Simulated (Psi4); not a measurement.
# UB2PLYP/aug-cc-pVDZ (density fitting for correlation) run of SiCNF2 (SMILES N#C[Si](F)F), part 2 of 2

Psi4 1.11. Earlier steps stand in the parts before.

**3. The singlet cation, same level**

input.dat reads:

```
memory 1.6 GB

molecule {
  1 1
  N      1.426100    -1.103800     1.364300
  C      0.743000    -0.566400     0.607500
  Si    -0.192800     0.214100    -0.773500
  F     -1.655600    -0.382400    -0.757500
  F     -0.270900     1.764900    -0.482300
  units angstrom
  symmetry c1
  no_reorient
  no_com
}

set globals {
  reference rks
  puream true
  e_convergence 1e-09
  d_convergence 1e-08
  scf_type pk
  dft_radial_points 99
  dft_spherical_points 590
  num_frozen_docc 9
}

e_tot, wfn = energy("b2plyp/aug-cc-pVDZ", return_wfn=True)
```

Launch:

```bash
$ psi4 -n 1 input.dat output.dat
```

output.dat:

```text
Psi4 1.11 release

   => Loading Basis Set <=

    Name: AUG-CC-PVDZ
    Role: ORBITAL
    Keyword: BASIS

         ---------------------------------------------------------
                                   SCF
                              RKS Reference
                        1 Threads,   1525 MiB Core
         ---------------------------------------------------------

  ==> Geometry <==

    Molecular point group: c1
    Full point group: C1

    Geometry (in Angstrom), charge = 1, multiplicity = 1:

       Center              X                  Y                   Z               Mass
    ------------   -----------------  -----------------  -----------------  -----------------
         N            1.426100000000    -1.103800000000     1.364300000000    14.003074004430
         C            0.743000000000    -0.566400000000     0.607500000000    12.000000000000
         SI          -0.192800000000     0.214100000000    -0.773500000000    27.976926534650
         F           -1.655600000000    -0.382400000000    -0.757500000000    18.998403162730
         F           -0.270900000000     1.764900000000    -0.482300000000    18.998403162730

  Running in c1 symmetry.

  Rotational constants: A =      0.23988  B =      0.09712  C =      0.07369 [cm^-1]
  Rotational constants: A =   7191.52325  B =   2911.58487  C =   2209.04126 [MHz]
  Nuclear repulsion =  200.026103011271260

  Charge       = 1
  Multiplicity = 1
  Electrons    = 44
  Nalpha       = 22
  Nbeta        = 22

  ==> Algorithm <==

  SCF Algorithm Type is PK.
  DIIS enabled.
  MOM disabled.
  Fractional occupation disabled.
  Guess Type is SAD.
  Energy threshold   = 1.00e-09
  Density threshold  = 1.00e-08
  Integral threshold = 1.00e-12

  ==> Primary Basis <==

  Basis Set: AUG-CC-PVDZ
    Blend: AUG-CC-PVDZ
    Number of shells: 47
    Number of basis functions: 119
    Number of Cartesian functions: 129
    Spherical Harmonics?: true
    Max angular momentum: 2

  ==> DFT Potential <==

   => LibXC <=

    Version 7.1.2

   => Composite Functional: B2PLYP <=

    B2PLYP Double Hybrid Exchange-Correlation Functional

    Deriv               =              1
    GGA                 =           TRUE
    Meta                =          FALSE

    Exchange Hybrid     =           TRUE
    MP2 Hybrid          =           TRUE

   => Exchange Functionals <=

    0.4700     XC_GGA_X_B88

   => Exact (HF) Exchange <=

    0.5300               HF

   => Correlation Functionals <=

    0.7300     XC_GGA_C_LYP

   => MP2 Correlation <=

    0.2700       MP2

   => LibXC Density Thresholds  <==

    XC_GGA_C_LYP:  1.00E-14
    XC_GGA_X_B88:  1.00E-15

   => Molecular Quadrature <=

    Radial Scheme          =       TREUTLER
    Pruning Scheme         =           NONE
    Nuclear Scheme         =       TREUTLER

    Blocking Scheme        =         OCTREE
    BS radius alpha        =              1
    Pruning alpha          =              1
    Radial Points          =             99
    Spherical Points       =            590
    Total Points           =         284142
    Total Blocks           =           2130
    Max Points             =            256
    Max Functions          =            119
    Weights Tolerance      =       1.00E-15

  ==> Integral Setup <==

  Using in-core PK algorithm.
   Calculation information:
      Number of atoms:                   5
      Number of AO shells:              47
      Number of primitives:            153
      Number of atomic orbitals:       129
      Number of basis functions:       119

      Integral cutoff                 1.00e-12
      Number of threads:                 1

  Performing in-core PK
  Using 50986740 doubles for integral storage.
  We computed 611574 shell quartets total.
  Whereas there are 636756 unique shell quartets.

  ==> DiskJK: Disk-Based J/K Matrices <==

    J tasked:                  Yes
    K tasked:                  Yes
    wK tasked:                  No
    Memory [MiB]:             1029
    Schwarz Cutoff:          1E-12

  Cached 12.5% of DFT collocation blocks in 0.104 [GiB].

  Minimum eigenvalue in the overlap matrix is 3.5970546900E-04.
  Reciprocal condition number of the overlap matrix is 5.2835219105E-05.
    Using symmetric orthogonalization.

  ==> Pre-Iterations <==

  SCF Guess: Superposition of Atomic Densities via on-the-fly atomic UHF (no occupation information).

   -------------------------
    Irrep   Nso     Nmo
   -------------------------
     A        119     119
   -------------------------
    Total     119     119
   -------------------------

  ==> Iterations <==

                        Total Energy        Delta E     RMS |[F,P]|

   @RKS iter SAD:  -580.52618274954671   -5.80526e+02   0.00000e+00
   @RKS iter   1:  -580.94338208508498   -4.17199e-01   5.37776e-03 ADIIS/DIIS
   @RKS iter   2:  -579.94564249502650    9.97740e-01   1.21799e-02 ADIIS/DIIS
   @RKS iter   3:  -581.10039992041220   -1.15476e+00   2.69501e-03 ADIIS/DIIS
   @RKS iter   4:  -581.14080029457148   -4.04004e-02   7.12779e-04 ADIIS/DIIS
   @RKS iter   5:  -581.14413952324924   -3.33923e-03   1.51565e-04 ADIIS/DIIS
   @RKS iter   6:  -581.14436766345250   -2.28140e-04   1.02766e-04 ADIIS/DIIS
   @RKS iter   7:  -581.14445025460032   -8.25911e-05   2.28172e-05 DIIS
   @RKS iter   8:  -581.14445950582058   -9.25122e-06   5.38789e-06 DIIS
   @RKS iter   9:  -581.14446053357506   -1.02775e-06   1.89900e-06 DIIS
   @RKS iter  10:  -581.14446071363989   -1.80065e-07   5.44022e-07 DIIS
   @RKS iter  11:  -581.14446072796761   -1.43277e-08   1.45794e-07 DIIS
   @RKS iter  12:  -581.14446072859346   -6.25846e-10   3.66128e-08 DIIS
   @RKS iter  13:  -581.14446072864700   -5.35465e-11   1.15070e-08 DIIS
   @RKS iter  14:  -581.14446072864905   -2.04636e-12   5.86953e-09 DIIS
  Energy and wave function converged.

  ==> Post-Iterations <==

   Electrons on quadrature grid:
      Ntotal   =   43.9999957716 ; deviation = -4.228e-06

    Orbital Energies [Eh]
    ---------------------

    Doubly Occupied:

       1A    -67.750954     2A    -25.687021     3A    -25.687015
       4A    -15.147472     5A    -10.927209     6A     -6.117666
       7A     -4.374936     8A     -4.371660     9A     -4.370033
      10A     -1.677407    11A     -1.657643    12A     -1.305155
      13A     -0.988379    14A     -0.891485    15A     -0.881070
      16A     -0.846832    17A     -0.816371    18A     -0.815927
      19A     -0.806267    20A     -0.696198    21A     -0.660626
      22A     -0.660434

    Virtual:

      23A     -0.431330    24A     -0.237040    25A     -0.226291
      26A     -0.134707    27A     -0.118668    28A     -0.117722
      29A     -0.102521    30A     -0.084219    31A     -0.065021
      32A     -0.040445    33A     -0.037911    34A     -0.035800
      35A     -0.025402    36A     -0.004638    37A      0.000758
      38A      0.007196    39A      0.049239    40A      0.058736
      41A      0.059509    42A      0.068568    43A      0.073123
      44A      0.081079    45A      0.093826    46A      0.099819
      47A      0.119728    48A      0.120867    49A      0.135439
      50A      0.158161    51A      0.175548    52A      0.197363
      53A      0.218147    54A      0.241804    55A      0.261691
      56A      0.277954    57A      0.281251    58A      0.297604
      59A      0.346146    60A      0.368971    61A      0.377505
      62A      0.447410    63A      0.463010    64A      0.479866
      65A      0.492294    66A      0.501914    67A      0.557919
      68A      0.582088    69A      0.633410    70A      0.653070
      71A      0.688309    72A      0.697587    73A      0.724072
      74A      0.754676    75A      0.765844    76A      0.904953
      77A      0.988798    78A      1.009724    79A      1.031793
      80A      1.118885    81A      1.146718    82A      1.149941
      83A      1.175094    84A      1.182171    85A      1.188762
      86A      1.233156    87A      1.256044    88A      1.278290
      89A      1.281431    90A      1.287475    91A      1.319803
      92A      1.325184    93A      1.411570    94A      1.411765
      95A      1.530512    96A      1.584128    97A      1.602554
      98A      1.659304    99A      1.810911   100A      1.812528
     101A      2.077531   102A      2.193331   103A      2.193629
     104A      2.418654   105A      2.446805   106A      2.597523
     107A      2.663895   108A      2.691491   109A      3.000574
     110A      4.327075   111A      4.339374   112A      4.340379
     113A      4.386319   114A      4.449880   115A      4.478962
     116A      4.492842   117A      4.499569   118A      4.536338
     119A      4.538608

    Final Occupation by Irrep:
              A
    DOCC [    22 ]
    NA   [    22 ]
    NB   [    22 ]

  @RKS Final Energy:  -581.14446072864905

   => Energetics <=

    Nuclear Repulsion Energy =            200.0261030112712604
    One-Electron Energy =               -1189.6108133766347237
    Two-Electron Energy =                 434.1573246582772754
    DFT Exchange-Correlation Energy =     -25.7170750215628523
    Empirical Dispersion Energy =           0.0000000000000000
    VV10 Nonlocal Energy =                  0.0000000000000000
    Total Energy =                       -581.1444607286490509

Computation Completed

Properties will be evaluated at   0.000000,   0.000000,   0.000000 [a0]

Properties computed using the SCF density matrix

 Multipole Moments:

 ------------------------------------------------------------------------------------
     Multipole            Electronic (a.u.)      Nuclear  (a.u.)        Total (a.u.)
 ------------------------------------------------------------------------------------

 L = 1.  Multiply by 2.5417464519 to convert [e a0] to [Debye]
 Dipole X            :         10.7455529          -10.5767971            0.1687558
 Dipole Y            :         -8.0039606            8.1539793            0.1500186
 Dipole Z            :         14.4568779          -16.6146611           -2.1577832
 Magnitude           :                                                    2.1695650

 ------------------------------------------------------------------------------------

	total time  =         54 seconds =       0.90 minutes

   => Loading Basis Set <=

    Name: (AUG-CC-PVDZ AUX)
    Role: RIFIT
    Keyword: DF_BASIS_MP2

	 --------------------------------------------------------
	                          DF-MP2
	      2nd-Order Density-Fitted Moller-Plesset Theory
	              RMP2 Wavefunction,   1 Threads

	 --------------------------------------------------------

   => Auxiliary Basis Set <=

  Basis Set: (AUG-CC-PVDZ AUX)
    Blend: AUG-CC-PVDZ-RI
    Number of shells: 116
    Number of basis functions: 380
    Number of Cartesian functions: 454
    Spherical Harmonics?: true
    Max angular momentum: 3

	 --------------------------------------------------------
	                 NBF =   119, NAUX =   380
	 --------------------------------------------------------
	   CLASS    FOCC     OCC    AOCC    AVIR     VIR    FVIR
	   PAIRS       9      22      13      97      97       0
	 --------------------------------------------------------

	-----------------------------------------------------------
	 ==================> DF-MP2 Energies <====================
	-----------------------------------------------------------
	 Reference Energy          =    -581.1444607286490509 [Eh]
	 Singles Energy            =      -0.0000000000000000 [Eh]
	 Same-Spin Energy          =      -0.2654079368936439 [Eh]
	 Opposite-Spin Energy      =      -0.7038995319975948 [Eh]
	 Correlation Energy        =      -0.9693074688912386 [Eh]
	 Total Energy              =    -582.1137681975402529 [Eh]
	-----------------------------------------------------------
	 ================> DF-SCS-MP2 Energies <==================
	-----------------------------------------------------------
	 SCS Same-Spin Scale       =       0.3333333333333333 [-]
	 SCS Opposite-Spin Scale   =       1.2000000000000000 [-]
	 SCS Same-Spin Energy      =      -0.0884693122978813 [Eh]
	 SCS Opposite-Spin Energy  =      -0.8446794383971138 [Eh]
	 SCS Correlation Energy    =      -0.9331487506949951 [Eh]
	 SCS Total Energy          =    -582.0776094793440052 [Eh]
	-----------------------------------------------------------

    B2PLYP Energy Summary
    ---------------------
    DFT Reference Energy                  =  -581.1444607286490509
    Scaled MP2 Correlation                =    -0.2617130166006345
    @Final double-hybrid DFT total energy =  -581.4061737452497027

	total time  =          1 seconds =       0.02 minutes

    Psi4 run time: 0:00:54.51
```

Wall time 57 s (1 thread of Intel Xeon Platinum 8175M at 2.50GHz (Skylake/Cascade Lake), shared host); peak memory 0.79 GiB.

**4. What came out**

What follows sums up all 2 parts.

At UB2PLYP/aug-cc-pVDZ (density fitting for correlation), 9 core orbitals frozen:

| quantity | value |
| --- | --- |
| doublet SiCNF2: total energy | -581.78943 Eh |
| doublet SiCNF2: HOMO energy (SCF part's orbitals) (highest over α and β) | -9.34 eV |
| doublet SiCNF2: LUMO energy (SCF part's orbitals) (lowest over α and β) | -2.70 eV |
| doublet SiCNF2: ⟨S²⟩ | 0.753 |
| singlet cation: total energy | -581.40617 Eh |
| singlet cation: HOMO energy (SCF part's orbitals) | -17.97 eV |
| singlet cation: LUMO energy (SCF part's orbitals) | -11.74 eV |
| singlet cation: HOMO–LUMO gap (SCF part's orbitals) | 6.23 eV |
| vertical ionisation energy (to the singlet cation) | 10.429 eV |

The vertical ionisation energy comes to 10.43 eV (1006 kJ/mol). Only the singlet of the ionised species was computed; a triplet could lie lower.
